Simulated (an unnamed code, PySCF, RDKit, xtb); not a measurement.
# CH5GaSi2: from the formula to a structure, part 3 of 3

Only the formula CH5GaSi2 is given. Aim: find the structure of lowest free energy at 298.15 K, then its properties.

xtb, the unnamed code and PySCF; isolated molecules.

## Step 16: Electronic excitations (TD-CAM-B3LYP/def2-SVPD)

An in-house driver calls PySCF's response routines at TD-CAM-B3LYP/def2-SVPD; it has no typed input.

The log of the run:

```text
coarse grid: 37784 points
cycle   1  E = -2544.4941012071  dE = -3.736e-01  |g| = 4.790e-01  |ddm| = 3.326e+00
cycle   2  E = -2544.4735080115  dE =  2.059e-02  |g| = 5.785e-01  |ddm| = 1.128e+00
cycle   3  E = -2544.5383181868  dE = -6.481e-02  |g| = 3.960e-02  |ddm| = 6.710e-01
cycle   4  E = -2544.5387613391  dE = -4.432e-04  |g| = 3.219e-02  |ddm| = 1.294e-01
cycle   5  E = -2544.5390437303  dE = -2.824e-04  |g| = 3.289e-03  |ddm| = 4.572e-02
cycle   6  E = -2544.5390498573  dE = -6.127e-06  |g| = 1.510e-03  |ddm| = 1.366e-02
final grid: 75216 points
cycle   7  E = -2544.5390055837  dE = -4.399e-07  |g| = 1.674e-03  |ddm| = 6.473e-03
cycle   8  E = -2544.5390051352  dE =  4.485e-07  |g| = 2.099e-03  |ddm| = 6.611e-03
cycle   9  E = -2544.5390067475  dE = -1.612e-06  |g| = 1.727e-04  |ddm| = 3.539e-03
cycle  10  E = -2544.5390067631  dE = -1.558e-08  |g| = 8.167e-05  |ddm| = 4.108e-04
cycle  11  E = -2544.5390067721  dE = -8.977e-09  |g| = 2.657e-05  |ddm| = 4.447e-04
cycle  12  E = -2544.5390067727  dE = -6.098e-10  |g| = 8.558e-06  |ddm| = 9.731e-05
converged SCF energy = -2544.5390067727

Static polarisability (au): isotropic 123.818, principal 86.057 124.626 160.770

Singlet excitations
state   eV       nm        f      main configurations
  1   2.8006    442.7   0.05743   H->L 0.67, H->L+1 0.30
  2   3.5566    348.6   0.03629   H-1->L 0.77, H-1->L+1 0.14
  3   3.6401    340.6   0.17410   H->L+1 0.60, H->L 0.26
  4   4.1148    301.3   0.03474   H-1->L+1 0.76, H-1->L 0.16
  5   4.7183    262.8   0.01619   H-2->L 0.88, H->L+2 0.08
  6   4.8566    255.3   0.04547   H->L+2 0.65, H->L+3 0.22
  7   5.2164    237.7   0.26475   H->L+3 0.64, H->L+2 0.21
  8   5.4844    226.1   0.14094   H->L+4 0.83

Triplet excitations (Tamm-Dancoff, eV): 1.4717 2.4472 2.5722
```

The roots found:

| excited state | energy (eV) | strength |
| --- | --- | --- |
| 1 | 2.801 | 0.0574 |
| 2 | 3.557 | 0.0363 |
| 3 | 3.640 | 0.1741 |
| 4 | 4.115 | 0.0347 |
| 5 | 4.718 | 0.0162 |
| 6 | 4.857 | 0.0455 |
| 7 | 5.216 | 0.2647 |
| 8 | 5.484 | 0.1409 |

## Step 17: NMR shieldings (GIAO PBE0/pcSseg-1)

An in-house driver calls PySCF's response routines at GIAO PBE0/pcSseg-1; it has no typed input.

The log of the run:

```text
coarse grid: 37784 points
cycle   1  E = -2544.0432325705  dE = -4.170e-01  |g| = 9.418e-01  |ddm| = 2.899e+00
cycle   2  E = -2543.9028547015  dE =  1.404e-01  |g| = 1.186e+00  |ddm| = 1.494e+00
cycle   3  E = -2544.1141843456  dE = -2.113e-01  |g| = 2.080e-01  |ddm| = 1.259e+00
cycle   4  E = -2544.1292695016  dE = -1.509e-02  |g| = 7.996e-02  |ddm| = 4.356e-01
cycle   5  E = -2544.1315386149  dE = -2.269e-03  |g| = 1.333e-02  |ddm| = 1.343e-01
cycle   6  E = -2544.1315815037  dE = -4.289e-05  |g| = 9.771e-03  |ddm| = 3.700e-02
cycle   7  E = -2544.1316151387  dE = -3.363e-05  |g| = 8.813e-04  |ddm| = 1.503e-02
cycle   8  E = -2544.1316153666  dE = -2.279e-07  |g| = 3.012e-04  |ddm| = 2.217e-03
final grid: 75216 points
cycle   9  E = -2544.1315881575  dE =  2.733e-08  |g| = 4.427e-04  |ddm| = 1.729e-03
cycle  10  E = -2544.1315879359  dE =  2.216e-07  |g| = 8.724e-04  |ddm| = 2.357e-03
cycle  11  E = -2544.1315882383  dE = -3.024e-07  |g| = 7.847e-05  |ddm| = 1.543e-03
cycle  12  E = -2544.1315882408  dE = -2.481e-09  |g| = 1.020e-05  |ddm| = 1.661e-04
cycle  13  E = -2544.1315882408  dE = -5.502e-11  |g| = 4.299e-06  |ddm| = 2.067e-05
converged SCF energy = -2544.1315882408

GIAO shielding tensors (ppm)
atom      isotropic    diamagn.    paramagn.     s11        s22        s33       span
  0 C       83.211     258.489    -175.279    -51.775    110.561    190.846    242.622
  1 Ga    1470.586    2639.466   -1168.880    894.062   1098.742   2418.956   1524.894
  2 Si     398.091     880.233    -482.142    233.573    408.641    552.059    318.486
  3 Si     206.933     880.564    -673.631   -241.791    400.545    462.045    703.837
  4 H       25.149      30.418      -5.269     17.042     26.289     32.117     15.074
  5 H       27.868      29.614      -1.746     19.918     27.970     35.716     15.797
  6 H       28.983      29.681      -0.698     22.805     24.314     39.829     17.024
  7 H       26.055      28.998      -2.943     20.594     24.935     32.637     12.043
  8 H       23.877      28.118      -4.241     17.556     23.640     30.435     12.878
```

Isotropic shieldings (absolute, not shifts):

| atoms | shielding (ppm) |
| --- | --- |
| C1 | 83.2 |
| Ga2 | 1470.6 |
| Si3 | 398.1 |
| Si4 | 206.9 |
| H5 | 25.15 |
| H6 | 27.87 |
| H7 | 28.98 |
| H8 | 26.06 |
| H9 | 23.88 |

## Step 18: The cation at the same geometry (PBE0/def2-TZVPD)

Input file input.yaml:

```yaml
crystal:
  periodic: [false, false, false]
  atoms:
    - {symbol: C, position_ang: [-1.673539, -1.216657, 0.914470]}
    - {symbol: Ga, position_ang: [-0.854768, 0.340090, 2.054581]}
    - {symbol: Si, position_ang: [-0.080219, -1.400704, -0.030534]}
    - {symbol: Si, position_ang: [1.475855, -0.513215, 1.404717]}
    - {symbol: H, position_ang: [-2.579411, -1.021244, 0.321340]}
    - {symbol: H, position_ang: [-1.891690, -1.978095, 1.682471]}
    - {symbol: H, position_ang: [-0.130209, -0.341789, -1.110711]}
    - {symbol: H, position_ang: [1.897627, -1.341329, 2.580939]}
    - {symbol: H, position_ang: [2.690025, 0.126258, 0.809416]}
basis:
  gaussian:
    orbitals: def2-TZVPD
total_charge: 1
magnetization:
  spin_polarized: true
  initial_magnetization: 1
hamiltonian:
  xc: {name: PBE0}
```

Command:

```console
dft run input.yaml --threads 2 --pin off --max-ram 4350MiB --events-out events.jsonl --progress --plain --runs-dir runs
```

The log of the run, cut to the lines that bear on the results:

```text
Warning: RAYON_NUM_THREADS=2 ignored (pool sized by the plan → 2); use --threads N
Functional definition: PBE0
  name "PBE0"
[...]
1445 factors; their error is unknown
[...]
mean field -69228.96389524 eV, -2544.1174980729 hartree, gradient 3.1e-5 eV, S^2 0.771887; 2 other end points of the search recorded, 0 dependent functions left out
reference -69228.96393095 eV, -2544.1174993852 hartree; 35, 34 occupied and 187, 188 virtual orbitals, 1445 factors
Total energy: -69228.96393095 eV, -2544.1174993852 hartree
```

Wall time 15 s (2 threads of Intel Xeon Platinum 8488C (Sapphire Rapids), shared host); peak memory 0.9 GiB.

Difference from the parent: 7.55 eV.

## Step 19: The anion at the same geometry (PBE0/def2-TZVPD)

input.yaml: that of step 18 with these lines changed.

```diff
@@ -13,9 +13,6 @@
 basis:
-  gaussian:
-    orbitals: def2-TZVPD
-total_charge: 1
-magnetization:
-  spin_polarized: true
-  initial_magnetization: 1
-hamiltonian:
-  xc: {name: PBE0}
+  gaussian: {orbitals: def2-TZVPD}
+total_charge: -1
+magnetization: {spin_polarized: true, initial_magnetization: 1}
+hamiltonian: {xc: {name: PBE0}}
+scf: {lower_state_search: off}
```

Command:

```console
dft run input.yaml --threads 2 --pin off --max-ram 4350MiB --events-out events.jsonl --progress --plain --runs-dir runs
```

The log of the run, cut to the lines that bear on the results:

```text
Warning: RAYON_NUM_THREADS=2 ignored (pool sized by the plan → 2); use --threads N
Functional definition: PBE0
  name "PBE0"
[...]
1445 factors; their error is unknown
[...]
mean field -69237.47672695 eV, -2544.4303388680 hartree, gradient 2.0e-6 eV, S^2 0.790156; 0 other end points of the search recorded, 0 dependent functions left out
reference -69237.47677329 eV, -2544.4303405709 hartree; 36, 35 occupied and 186, 187 virtual orbitals, 1445 factors
Total energy: -69237.47677329 eV, -2544.4303405709 hartree
Checks for a lower state left out: stability, starts, cluster_reference, orbital_swaps, neighbouring_geometries, increment
```

Wall time 8.1 s (2 threads of Intel Xeon Platinum 8488C (Sapphire Rapids), shared host); peak memory 0.79 GiB.

Parent less the species with the added electron: 0.96 eV.

## Step 20: The triplet at the same geometry (PBE0/def2-TZVPD)

input.yaml: that of step 19 with these lines changed.

```diff
@@ -14,5 +14,3 @@
   gaussian: {orbitals: def2-TZVPD}
-total_charge: -1
-magnetization: {spin_polarized: true, initial_magnetization: 1}
+magnetization: {spin_polarized: true, initial_magnetization: 2}
 hamiltonian: {xc: {name: PBE0}}
-scf: {lower_state_search: off}
```

Command:

```console
dft run input.yaml --threads 2 --pin off --max-ram 4350MiB --events-out events.jsonl --progress --plain --runs-dir runs
```

The log of the run, cut to the lines that bear on the results:

```text
Warning: RAYON_NUM_THREADS=2 ignored (pool sized by the plan → 2); use --threads N
Functional definition: PBE0
  name "PBE0"
[...]
1445 factors; their error is unknown
[...]
mean field -69235.09413245 eV, -2544.3427801351 hartree, gradient 2.4e-5 eV, S^2 2.010580; 4 other end points of the search recorded, 0 dependent functions left out
reference -69235.09417421 eV, -2544.3427816700 hartree; 36, 34 occupied and 186, 188 virtual orbitals, 1445 factors
Total energy: -69235.09417421 eV, -2544.3427816700 hartree
```

It took 16 s on 2 threads of Intel Xeon Platinum 8488C (Sapphire Rapids), shared host; peak memory 0.9 GiB.

It lies 1.42 eV above the singlet.

## Step 21: Summary of results

The summary covers parts 1 to 3.

```
                                                     quantity                                                                                value
                                       lowest structure found                                                [CH2]1[SiH][SiH2][Ga]1 ‡, singlet, C1
                                                next finalist                          [CH]1[SiH2][Ga][SiH2]1 ‡, singlet, 4.3 kcal/mol higher in G
                    share at equilibrium, among the finalists                                                                               99.9 %
                                                       funnel  39 starts, 36 minima at GFN2-xTB, 20 screening runs, 4 rescued, 6 relaxed, 3 ranked
harmonic wavenumbers, lowest and highest (r2SCAN-D4/def2-SVP)                                                                    139 and 3166 cm⁻¹
                          rotational constants, same geometry                                                        0.1218, 0.08194, 0.05221 cm⁻¹
                              dipole moment (PBE0/def2-TZVPD)                                                                               0.70 D
                                HOMO energy (PBE0/def2-TZVPD)                                                                             -5.89 eV
                                LUMO energy (PBE0/def2-TZVPD)                                                                             -2.47 eV
                              HOMO–LUMO gap (PBE0/def2-TZVPD)                                                                              3.42 eV
                   lowest excitation (TD-CAM-B3LYP/def2-SVPD)                                                                  2.80 eV (f = 0.057)
                 strongest of the states computed, same level                                                                  5.22 eV (f = 0.265)
          lowest triplet excitation, same level, Tamm-Dancoff                                                                              1.47 eV
                                   vertical ionisation energy                                                                              7.55 eV
                                   vertical electron affinity                                                                              0.96 eV
                                vertical triplet less singlet                                                                             +1.42 eV
```

In words: The search ends on `[CH2]1[SiH][SiH2][Ga]1` ‡. Among the finalists first place is clear (4.3 kcal/mol); structures outside the list aren't covered. r2SCAN-D4/def2-SVP, relaxed, HF/def2-SVP and MP2/def2-SVP already put its bonding pattern lowest among the structures in one piece. 5 minima inside the window were never screened. Lowest found is not proven lowest: the search is finite, and each finalist counts with one conformer. Patterns outside the rules of the enumeration were met only by chance.

‡ marks the bonded skeleton alone, with all bonds drawn single: no Lewis structure was assigned that passes a check against the bond lengths.
